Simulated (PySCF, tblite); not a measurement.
**C6H12P2: geometry, infrared bands and NMR shifts**

Aim: predict the infrared bands and NMR shifts of C6H12P2 (`C=CP/C=C\P(C)C`).

The runs use tblite 0.8.0 and PySCF 2.14.0, with density-fitted response routines of our own; the level of theory stands in each step. All values are computed, except where a source is named. Atoms are numbered from 0 throughout.

### 1 The molecule as given

20 atoms, charge 0, multiplicity 1; geometry from: force field or distance geometry start.

Bonds of the start (Å): C0–C1 1.34, C1–P2 1.83, P2–C3 1.83, C3–C4 1.33, C4–P5 1.81, P5–C6 1.83, P5–C7 1.86, C0–H8 1.07, C0–H9 1.07, C1–H10 1.09, P2–H11 1.47, C3–H12 1.09, C4–H13 1.10, C6–H14 1.08, C6–H15 1.14, C6–H16 1.11, C7–H17 1.09, C7–H18 1.10, C7–H19 1.12.

### 2 Optimising the geometry with GFN2-xTB

Job settings and geometry (Å):

```
{"job": {"kind": "relax", "xc": "GFN2-xTB", "basis": "xTB"}, "charge": 0, "multiplicity": 1}
C      3.956900     0.019100    -0.018700
C      3.107500    -1.016200    -0.014100
P      1.379900    -0.841600    -0.602100
C      0.876000     0.890500    -0.324300
C     -0.372600     1.162000     0.054200
P     -1.684800    -0.068300     0.285500
C     -1.865100    -1.299300    -1.056100
C     -3.264200     0.887100     0.542700
H      3.681100     0.998100    -0.364700
H      4.942700    -0.157100     0.350800
H      3.457500    -1.976400     0.359200
H      1.332800    -1.041200    -2.062300
H      1.573200     1.720200    -0.419000
H     -0.607300     2.221600     0.205100
H     -1.001800    -1.445200    -1.694900
H     -2.120900    -2.282900    -0.539400
H     -2.736600    -1.011400    -1.678100
H     -3.076600     1.914400     0.226800
H     -3.517200     0.898000     1.610100
H     -4.065800     0.439200    -0.092700
```

Run with:

```console
$ OMP_NUM_THREADS=1 python probes_run.py task.json out
```

The driver reads the jobs from task.json and runs them one after another.

The program printed:

```text
step      E/eV     max force
  0    -649.40107    2.850
  1    -649.69234    1.931
  2    -649.99485    1.672
  3    -650.11764    1.184
  4    -650.19565    0.600
  5    -650.24535    0.531
  6    -650.29779    0.839
  7    -650.34251    0.633
  8    -650.37164    0.418
  9    -650.39456    0.399
 10    -650.41662    0.437
 11    -650.43011    0.365
 12    -650.44237    0.265
 13    -650.45562    0.337
 14    -650.46887    0.300
 15    -650.48028    0.234
 16    -650.48781    0.180
 17    -650.49346    0.159
 18    -650.50018    0.173
 19    -650.50666    0.165
 20    -650.51127    0.140
 21    -650.51456    0.124
 22    -650.51764    0.126
 23    -650.52213    0.183
 24    -650.52893    0.235
 25    -650.53699    0.237
 26    -650.54487    0.224
 27    -650.55238    0.212
 28    -650.56133    0.249
 29    -650.57284    0.291
 30    -650.58469    0.245
 31    -650.59521    0.275
 32    -650.60399    0.261
 33    -650.61398    0.288
 34    -650.62969    0.374
 35    -650.64910    0.329
 36    -650.66490    0.246
 37    -650.66640    0.343
 38    -650.68072    0.223
 39    -650.68656    0.224
 40    -650.70521    0.145
 41    -650.71098    0.203
 42    -650.71767    0.178
 43    -650.72439    0.162
 44    -650.73158    0.160
 45    -650.73994    0.266
 46    -650.74856    0.273
 47    -650.75669    0.221
 48    -650.76286    0.231
 49    -650.77011    0.174
 50    -650.77734    0.187
 51    -650.78430    0.176
 52    -650.79116    0.152
 53    -650.79613    0.136
 54    -650.79985    0.126
 55    -650.80271    0.133
 56    -650.80516    0.168
 57    -650.80756    0.139
 58    -650.80988    0.110
 59    -650.81221    0.108
 60    -650.81460    0.169
 61    -650.81661    0.120
 62    -650.81911    0.135
 63    -650.82171    0.124
 64    -650.82376    0.110
 65    -650.82589    0.107
 66    -650.82877    0.148
 67    -650.83195    0.135
 68    -650.83487    0.117
 69    -650.83692    0.080
 70    -650.83827    0.061
 71    -650.83927    0.082
 72    -650.84005    0.074
 73    -650.84060    0.047
 74    -650.84096    0.034
 75    -650.84120    0.034
 76    -650.84144    0.035
 77    -650.84170    0.034
 78    -650.84193    0.034
 79    -650.84210    0.023
 80    -650.84223    0.022
 81    -650.84234    0.023
 82    -650.84243    0.022
 83    -650.84251    0.020
 84    -650.84259    0.029
 85    -650.84270    0.034
 86    -650.84287    0.033
 87    -650.84306    0.030
 88    -650.84323    0.030
 89    -650.84339    0.025
 90    -650.84354    0.028
 91    -650.84367    0.028
 92    -650.84378    0.022
 93    -650.84385    0.018
 94    -650.84392    0.023
 95    -650.84402    0.029
 96    -650.84414    0.024
 97    -650.84426    0.023
 98    -650.84437    0.025
 99    -650.84448    0.026
100    -650.84462    0.031
101    -650.84478    0.038
102    -650.84492    0.033
103    -650.84503    0.030
104    -650.84511    0.025
105    -650.84519    0.021
106    -650.84526    0.026
107    -650.84533    0.018
108    -650.84538    0.017
109    -650.84542    0.014
110    -650.84548    0.020
111    -650.84556    0.022
112    -650.84567    0.038
113    -650.84578    0.027
114    -650.84589    0.029
115    -650.84599    0.020
116    -650.84607    0.021
117    -650.84614    0.021
118    -650.84621    0.015
119    -650.84626    0.016
120    -650.84630    0.013
121    -650.84634    0.021
122    -650.84640    0.025
123    -650.84646    0.022
124    -650.84653    0.020
125    -650.84659    0.027
126    -650.84668    0.033
127    -650.84682    0.035
128    -650.84702    0.031
129    -650.84726    0.031
130    -650.84744    0.032
131    -650.84758    0.031
132    -650.84774    0.028
133    -650.84797    0.032
134    -650.84824    0.042
135    -650.84841    0.056
136    -650.84871    0.035
137    -650.84901    0.036
138    -650.84969    0.053
139    -650.85024    0.067
140    -650.85084    0.061
141    -650.85138    0.051
142    -650.85198    0.053
143    -650.85242    0.065
144    -650.85303    0.057
145    -650.85345    0.035
146    -650.85367    0.031
147    -650.85390    0.034
148    -650.85418    0.038
149    -650.85443    0.043
150    -650.85461    0.029
151    -650.85473    0.025
152    -650.85483    0.020
153    -650.85494    0.027
154    -650.85505    0.020
155    -650.85516    0.022
156    -650.85526    0.024
157    -650.85539    0.025
158    -650.85558    0.035
159    -650.85585    0.040
160    -650.85617    0.039
161    -650.85654    0.044
162    -650.85696    0.040
163    -650.85738    0.035
164    -650.85772    0.031
165    -650.85796    0.029
166    -650.85813    0.030
167    -650.85824    0.027
168    -650.85833    0.018
169    -650.85839    0.015
170    -650.85844    0.014
171    -650.85849    0.015
172    -650.85854    0.018
173    -650.85861    0.017
174    -650.85868    0.020
175    -650.85876    0.019
176    -650.85883    0.025
177    -650.85890    0.024
178    -650.85896    0.021
179    -650.85902    0.018
180    -650.85908    0.019
181    -650.85916    0.027
182    -650.85924    0.033
183    -650.85934    0.031
184    -650.85945    0.022
185    -650.85958    0.032
186    -650.85974    0.035
187    -650.85996    0.050
188    -650.86023    0.047
189    -650.86050    0.048
190    -650.86078    0.035
191    -650.86108    0.036
192    -650.86151    0.053
193    -650.86209    0.066
194    -650.86280    0.069
195    -650.86339    0.117
196    -650.86357    0.094
197    -650.86458    0.070
198    -650.86507    0.073
199    -650.86568    0.072
200    -650.86604    0.058
201    -650.86642    0.066
202    -650.86675    0.045
203    -650.86712    0.055
204    -650.86745    0.093
205    -650.86665    0.192
206    -650.86822    0.038
207    -650.86869    0.054
208    -650.87032    0.115
209    -650.87165    0.125
210    -650.87561    0.133
211    -650.87233    0.365
212    -650.87932    0.117
213    -650.88190    0.146
214    -650.88473    0.190
215    -650.88787    0.111
216    -650.89107    0.240
217    -650.89068    0.482
218    -650.89262    0.266
219    -650.89240    0.427
220    -650.89315    0.206
221    -650.89686    0.176
222    -650.89886    0.158
223    -650.89927    0.096
224    -650.90056    0.084
225    -650.90174    0.092
226    -650.90294    0.116
227    -650.90412    0.112
228    -650.90667    0.113
229    -650.90940    0.174
230    -650.91216    0.143
231    -650.91424    0.211
232    -650.91678    0.231
233    -650.91925    0.249
234    -650.92148    0.116
235    -650.92273    0.243
236    -650.92431    0.123
237    -650.92550    0.089
238    -650.92660    0.044
239    -650.92746    0.053
240    -650.92791    0.047
241    -650.92826    0.044
242    -650.92849    0.038
243    -650.92869    0.031
244    -650.92882    0.023
245    -650.92890    0.023
246    -650.92896    0.017
247    -650.92902    0.020
248    -650.92907    0.020
249    -650.92911    0.015
250    -650.92914    0.011
251    -650.92917    0.013
252    -650.92920    0.016
253    -650.92924    0.015
254    -650.92927    0.012
255    -650.92930    0.011
256    -650.92933    0.011
257    -650.92936    0.014
258    -650.92939    0.014
259    -650.92942    0.010
```

The steps of the relaxation: (not every step is listed)

```tsv
step	energy from step 0 (eV)	largest force (eV/Å)
0	0.0000	2.8499
1	-0.2913	1.9314
2	-0.5938	1.6724
3	-0.7166	1.1839
4	-0.7946	0.5997
5	-0.8443	0.5305
6	-0.8967	0.8389
7	-0.9414	0.6334
8	-0.9706	0.4175
32	-1.2029	0.2610
56	-1.4041	0.1681
80	-1.4412	0.0218
104	-1.4440	0.0247
128	-1.4460	0.0308
152	-1.4538	0.0195
176	-1.4578	0.0254
200	-1.4650	0.0578
224	-1.4995	0.0840
248	-1.5280	0.0195
254	-1.5282	0.0124
255	-1.5282	0.0110
256	-1.5283	0.0114
257	-1.5283	0.0142
258	-1.5283	0.0136
259	-1.5284	0.0102
```

Distances of close pairs at the start and the end, largest changes first:

```tsv
bond	before (Å)	after (Å)	change (Å)
P2–H11	1.475	1.408	-0.067
C6–H15	1.140	1.089	-0.051
C7–H19	1.117	1.089	-0.028
C6–H16	1.109	1.089	-0.019
C1–P2	1.833	1.814	-0.019
C0–C1	1.339	1.322	-0.017
P5–C6	1.830	1.846	+0.017
P5–C7	1.864	1.852	-0.012
```

The next job starts from the end point, and lists it.

### 3 Infrared spectrum with GFN2-xTB

Job settings and geometry (Å):

```
{"job": {"kind": "ir", "xc": "GFN2-xTB", "basis": "xTB"}, "charge": 0, "multiplicity": 1}
C      2.357330     0.093051     1.084119
C      2.575697    -0.780421     0.116294
P      1.498982    -1.073494    -1.313832
C      0.927218     0.613295    -1.667902
C     -0.171323     0.965614    -1.010214
P     -0.840909    -0.340638     0.070036
C     -2.103876    -1.000917    -1.104032
C     -1.962617     0.696918     1.115838
H      1.520576     0.774540     1.053316
H      3.004872     0.169733     1.942853
H      3.408650    -1.472442     0.164752
H      2.566314    -1.074617    -2.231595
H      1.440240     1.236196    -2.388782
H     -0.638578     1.941340    -1.073720
H     -1.589602    -1.554618    -1.887176
H     -2.763342    -1.677949    -0.563208
H     -2.686144    -0.192746    -1.545014
H     -2.570990     1.362383     0.503957
H     -1.363899     1.284177     1.810339
H     -2.613748     0.041275     1.691843
```

The program printed:

```text
mode    cm-1     km/mol
  1      48.0      1.82
  2      82.6      0.86
  3     102.0      0.22
  4     140.6      0.96
  5     153.0      1.10
  6     170.5      0.20
  7     200.1      0.10
  8     216.6      1.36
  9     238.1      0.30
 10     287.1      0.34
 11     344.1      0.39
 12     417.8      0.96
 13     465.7      0.10
 14     523.3      2.56
 15     681.7      3.23
 16     699.8     10.91
 17     707.7     17.59
 18     734.9     28.56
 19     739.2     16.22
 20     754.7     11.18
 21     809.0     11.79
 22     836.6     22.03
 23     845.9     18.07
 24     861.5      3.44
 25     880.8     15.31
 26     887.4     34.71
 27     895.4     18.20
 28     923.1     61.91
 29     985.4     15.56
 30     997.2      1.69
 31    1071.2     14.31
 32    1222.6      5.84
 33    1230.6     12.72
 34    1303.8      0.48
 35    1319.7      0.04
 36    1391.4      0.23
 37    1431.6      1.04
 38    1440.9      3.75
 39    1444.9      2.95
 40    1456.4      4.02
 41    1610.9      1.56
 42    1655.6      6.42
 43    2197.0    306.08
 44    2980.0      3.81
 45    2985.9     12.09
 46    3001.7      4.09
 47    3005.4     17.65
 48    3008.5     14.01
 49    3010.1     28.46
 50    3013.1     20.60
 51    3019.3     15.47
 52    3033.2     39.18
 53    3071.2     11.02
 54    3097.2     53.67
```

Which atoms move in the most intense modes:

```tsv
cm⁻¹	km/mol	atoms
735	28.6	C6 23 %, P5 21 %, C4 14 %
837	22.0	H11 61 %
887	34.7	H11 22 %, H15 16 %
923	61.9	H14 18 %, H16 16 %, H18 15 %, H17 14 %
2197	306.1	H11 97 %
3010	28.5	H19 51 %, H13 26 %
3033	39.2	H12 83 %
3097	53.7	H9 73 %, H8 17 %
```

### 4 NMR shieldings: PBE0/pcSseg-1

The job, as its differences from that of step 3:

```diff
@@ -1,2 +1,2 @@
-{"job": {"kind": "ir", "xc": "GFN2-xTB", "basis": "xTB"}, "charge": 0, "multiplicity": 1}
+{"job": {"kind": "nmr", "xc": "PBE0", "basis": "pcSseg-1"}, "charge": 0, "multiplicity": 1}
 C      2.357330     0.093051     1.084119
```

Level: GIAO PBE0/pcSseg-1 NMR shielding, non-relativistic, gas phase.

The program printed:

```text
coarse grid: 17208 points
cycle   1  E = -917.7767523599  dE =  8.390e-01  |g| = 4.783e-01  |ddm| = 4.136e+00
cycle   2  E = -917.7654625490  dE =  1.129e-02  |g| = 5.196e-01  |ddm| = 9.270e-01
cycle   3  E = -917.8364219611  dE = -7.096e-02  |g| = 5.026e-02  |ddm| = 5.365e-01
cycle   4  E = -917.8368206002  dE = -3.986e-04  |g| = 3.944e-02  |ddm| = 1.254e-01
cycle   5  E = -917.8372414237  dE = -4.208e-04  |g| = 8.614e-03  |ddm| = 4.452e-02
cycle   6  E = -917.8372603999  dE = -1.898e-05  |g| = 2.139e-03  |ddm| = 1.255e-02
cycle   7  E = -917.8372614189  dE = -1.019e-06  |g| = 5.947e-04  |ddm| = 3.153e-03
final grid: 155568 points
cycle   8  E = -917.8880775387  dE = -3.889e-05  |g| = 9.633e-03  |ddm| = 3.918e-02
cycle   9  E = -917.8880687699  dE =  8.769e-06  |g| = 1.127e-02  |ddm| = 1.766e-02
cycle  10  E = -917.8881013416  dE = -3.257e-05  |g| = 6.544e-04  |ddm| = 1.059e-02
cycle  11  E = -917.8881014396  dE = -9.798e-08  |g| = 3.747e-04  |ddm| = 1.403e-03
cycle  12  E = -917.8881014754  dE = -3.577e-08  |g| = 8.981e-05  |ddm| = 3.939e-04
cycle  13  E = -917.8881014773  dE = -1.978e-09  |g| = 2.402e-05  |ddm| = 1.285e-04
cycle  14  E = -917.8881014775  dE = -1.355e-10  |g| = 7.430e-06  |ddm| = 3.353e-05
converged SCF energy = -917.8881014775

GIAO shielding tensors (ppm)
atom      isotropic    diamagn.    paramagn.     s11        s22        s33       span
  0 C       58.513     255.470    -196.957    -59.140     58.526    176.152    235.292
  1 C       53.633     260.948    -207.315    -68.858     61.454    168.302    237.160
  2 P      428.118     966.980    -538.862    342.335    443.437    498.583    156.248
  3 C       38.360     261.708    -223.348    -76.118     37.157    154.041    230.159
  4 C       25.064     262.920    -237.856    -86.698     27.172    134.718    221.416
  5 P      395.810     967.869    -572.059    350.999    407.695    428.736     77.736
  6 C      168.982     253.224     -84.242    152.130    168.496    186.320     34.190
  7 C      171.829     254.256     -82.426    162.458    166.017    187.012     24.554
  8 H       26.115      33.486      -7.370     23.316     25.421     29.609      6.294
  9 H       25.631      28.544      -2.913     23.248     24.585     29.060      5.812
 10 H       25.391      29.202      -3.811     23.424     25.215     27.533      4.109
 11 H       27.467      30.243      -2.776     22.739     26.007     33.654     10.915
 12 H       24.829      32.456      -7.627     22.644     25.484     26.358      3.714
 13 H       24.921      34.138      -9.218     23.134     24.784     26.844      3.710
 14 H       29.928      30.868      -0.940     24.621     29.208     35.954     11.332
 15 H       30.833      30.427       0.406     26.442     27.665     38.391     11.949
 16 H       30.734      30.994      -0.260     26.911     28.891     36.400      9.489
 17 H       30.597      31.632      -1.034     26.505     28.468     36.819     10.314
 18 H       30.506      31.836      -1.330     25.494     28.367     37.656     12.162
 19 H       30.664      30.839      -0.174     26.511     27.609     37.873     11.362
```

Run time: 47 s. Hardware: 1 thread of Arm Neoverse V1, shared host; peak memory 0.95 GiB.

The references, computed at this level on geometries of the same kind, shield at (ppm): 1H TMS 31.72, 13C TMS 186.9, 31P H3PO4 318.4. Their shielding less the atom's gives the shift. The references are single molecules in the gas phase, so shifts against H2O, NH3, PH3, H3PO4 or CFCl3 are not on the usual liquid scales and can be off by tens of ppm. Atoms listed in one row are averaged.

```tsv
atoms	environment	σ (ppm)	δ (ppm)	δ scaled to CDCl3
C4	alkene CH	25.1	161.9	156.1
C3	alkene CH	38.4	148.6	143.1
C1	alkene CH	53.6	133.3	128.2
C0	terminal =CH2 carbon	58.5	128.4	123.4
C6, C7	methyl carbon bonded to P	170.4	16.5	14.2
H12	hydrogen on an alkene CH	24.83	6.89	6.60
H13	hydrogen on an alkene CH	24.92	6.80	6.51
H10	hydrogen on an alkene CH	25.39	6.33	6.07
H9	hydrogen on a terminal =CH2 carbon	25.63	6.09	5.84
H8	hydrogen on a terminal =CH2 carbon	26.12	5.60	5.39
H11	hydrogen on a phosphorus bonded to 2 C	27.47	4.25	–
H14, H15, H16, H17, H18, H19	hydrogen on a methyl carbon bonded to P	30.54	1.17	1.21
P5	phosphorus bonded to 3 C	395.8	-77.4	–
P2	phosphorus bonded to 2 C, H	428.1	-109.7	–
```

The scaled column applies a straight-line fit of computed shieldings to shifts measured in CDCl3 (root-mean-square error 0.16 ppm for H, 1.9 ppm for C).

Charges from the same density, by scheme (e):

```tsv
atoms	Mulliken	IAO	Hirshfeld	ESP fit
C0	-0.15	-0.30	-0.11	-0.60
C1	-0.41	-0.33	-0.10	-0.18
P2	0.31	0.38	0.12	-0.19
C3	-0.29	-0.32	-0.09	0.16
C4	-0.30	-0.34	-0.09	-0.34
P5	0.20	0.53	0.18	0.22
C6, C7	-0.44	-0.61	-0.17	-0.67
```

Mayer bond orders: C0–C1 1.96, C1–P2 0.96, P2–C3 0.99, C3–C4 1.87, C4–P5 0.94, P5–C6 0.98, P5–C7 0.97.

Orbitals, density, ELF and potential are computed afterwards from the orbital file.

Frontier orbitals at PBE0/pcSseg-1, with the share of their density that lies nearest to each atom:

```tsv
orbital	energy (eV)	lies on
HOMO	-5.94	P5 34 %; P2 27 %; H11 6 %
LUMO	-0.71	C3, C4 about 26 % each; P2 7 %; H12, H13 about 7 % each
```

ELF in a plane through or near 7 of the atoms.

Ten even steps from '0' (0.00) to '9' (1.00):
```
0000000000000000000000000000
0000000000000000000000000000
0000000000000000000000000000
0000027850000000000000000000
0000089993000000211121000000
0000099995210000235898200000
0000069985530000148999500000
0000002545630376567998200000
0000134688401872375331000000
0000488165302927433000000000
0000588569741531286310000000
0000143485235245885541000000
0000000342718502638462000000
0000028995159605997542000000
0000069998788407998311000000
0000038873354104996100000000
0000002320111000441000000000
0000000000000000000000000000
0000000000000000000000000000
0000000000000000000000000000
```
The map spans 12.2 Å across and 9.9 Å up, centred on the molecule. Atoms in the plane (x, y in Å): C1 (-2.6, 0.2), P2 (-1.6, -1.3), P5 (0.8, 0.1), C6 (2.0, -1.2), H9 (-2.9, 2.3), H14 (1.4, -2.1), H19 (2.6, 1.7).

log10 of the density (e/Å³) in the same plane.

Values, 10 rows by 14 columns:
```
-4.0 -4.0 -4.0 -4.0 -4.0 -4.0 -4.0 -4.0 -4.0 -4.0 -4.0 -4.0 -4.0 -4.0
-4.0 -4.0 -3.8 -2.9 -2.9 -3.3 -4.0 -3.8 -3.1 -2.9 -3.2 -3.9 -4.0 -4.0
-4.0 -4.0 -2.7 -1.1 -1.0 -1.8 -2.5 -2.5 -1.7 -1.4 -1.6 -2.5 -4.0 -4.0
-4.0 -3.8 -2.2 -0.5  0.0 -0.6 -1.5 -1.5 -0.9 -0.1 -0.1 -1.6 -3.5 -4.0
-4.0 -3.1 -1.7 -0.3  0.3 -0.5 -1.1 -0.2 -0.1 -0.4 -1.0 -2.1 -3.6 -4.0
-4.0 -3.0 -1.5 -0.2  0.2 -0.2 -0.8 -0.1  0.1 -0.3 -1.1 -2.1 -3.6 -4.0
-4.0 -3.7 -2.4 -1.2 -0.3  1.7 -0.3 -1.1 -0.2  1.5 -0.3 -1.7 -3.3 -4.0
-4.0 -4.0 -2.7 -1.1 -0.4 -0.4 -0.8 -1.5 -0.3 -0.4 -1.2 -2.2 -3.7 -4.0
-4.0 -4.0 -3.3 -2.3 -1.9 -1.9 -2.1 -2.6 -1.9 -2.0 -2.6 -3.4 -4.0 -4.0
-4.0 -4.0 -4.0 -3.7 -3.4 -3.5 -3.7 -4.0 -3.9 -3.9 -4.0 -4.0 -4.0 -4.0
```
The map spans 12.2 Å across and 9.9 Å up, centred on the molecule. Atoms in the plane (x, y in Å): C1 (-2.6, 0.2), P2 (-1.6, -1.3), P5 (0.8, 0.1), C6 (2.0, -1.2), H9 (-2.9, 2.3), H14 (1.4, -2.1), H19 (2.6, 1.7).

On the surface of density 0.002 e/bohr³ the electrostatic potential runs from -1.22 V near P5 to 0.83 V near H13.

### 5 Results

| quantity | value |
| --- | --- |
| strongest single infrared mode (GFN2-xTB) | 2197 cm⁻¹, 306 km/mol |
| zero-point energy (GFN2-xTB) | 98.1 kcal/mol |
| 13C shifts against TMS (PBE0/pcSseg-1, means over atoms taken as alike) | 161.9, 148.6, 133.3, 128.4, 16.5 ppm |
| 1H shifts against TMS (PBE0/pcSseg-1, means over atoms taken as alike) | 6.89, 6.80, 6.33, 6.09, 5.60, 4.25, 1.17 ppm |
| 31P shifts against H3PO4 (PBE0/pcSseg-1) | -77.4, -109.7 ppm |
| surface potential, least and greatest | -1.22 V and 0.83 V |

Over 259 steps the energy fell by 1.528 eV; of the close pairs, P2–H11 changed most, 1.475 to 1.408 Å. No mode is imaginary among the 54: a minimum at this level. The strongest single mode, at 2197 cm⁻¹, moves mainly H11. GFN2-xTB is a fitted tight-binding method: band positions and strengths are rough. Its intensities can rank the bands wrongly. At PBE0/pcSseg-1, counted by nearest atom on the grid, the HOMO lies on P5 34 %; P2 27 %, the LUMO on C3, C4 about 26 % each; P2 7 %.
